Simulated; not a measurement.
**GaBGeH (quartet): geometry optimisation**

The runs use an electronic-structure code, Gaussian basis; UKS PBE0/def2-TZVP.

## 1. The starting structure

4 atoms, charge 0, spin multiplicity 4.

Atoms are counted from 1 here; the program's logs count them from 0.

Bond lengths: Ga1–B2 2.310 Å, Ga1–Ge3 2.628 Å, B2–Ge3 2.026 Å, B2–H4 1.175 Å. Angles: B2–Ga1–Ge3 47.9°, Ga1–B2–Ge3 74.3°, Ga1–B2–H4 145.3°, Ge3–B2–H4 140.4°, Ga1–Ge3–B2 57.8°.

The start was built by rule and, where that kept it together, relaxed with GFN2-xTB. Sticks and bond lists go by distance. No spin-orbit coupling is included. 

## 2. The run

Contents of in.yaml:

```yaml
crystal:
  periodic: [false, false, false]
  atoms:
    - {symbol: Ga, position_ang: [-1.350745, -0.195791, -0.001467]}
    - {symbol: B, position_ang: [0.124461, 1.582062, 0.015885]}
    - {symbol: Ge, position_ang: [1.274831, -0.085727, -0.001339]}
    - {symbol: H, position_ang: [0.226947, 2.752800, 0.027636]}
basis:
  gaussian: {orbitals: def2-TZVP}
magnetization: {spin_polarized: true, initial_magnetization: 3}
hamiltonian: {xc: pbe0}
relax: {f_tol: 0.004, max_steps: 80}
```

The run is started by

```
$ dft run in.yaml --threads 1 --pin off --events-out ev --progress --plain --max-ram 2176MiB
```

**Question.** How long does this run take on 1 thread of Intel Xeon Platinum 8375C at 2.90GHz, shared host, and how much memory does it need?

About 46 s, with a peak of 0.42 GiB.
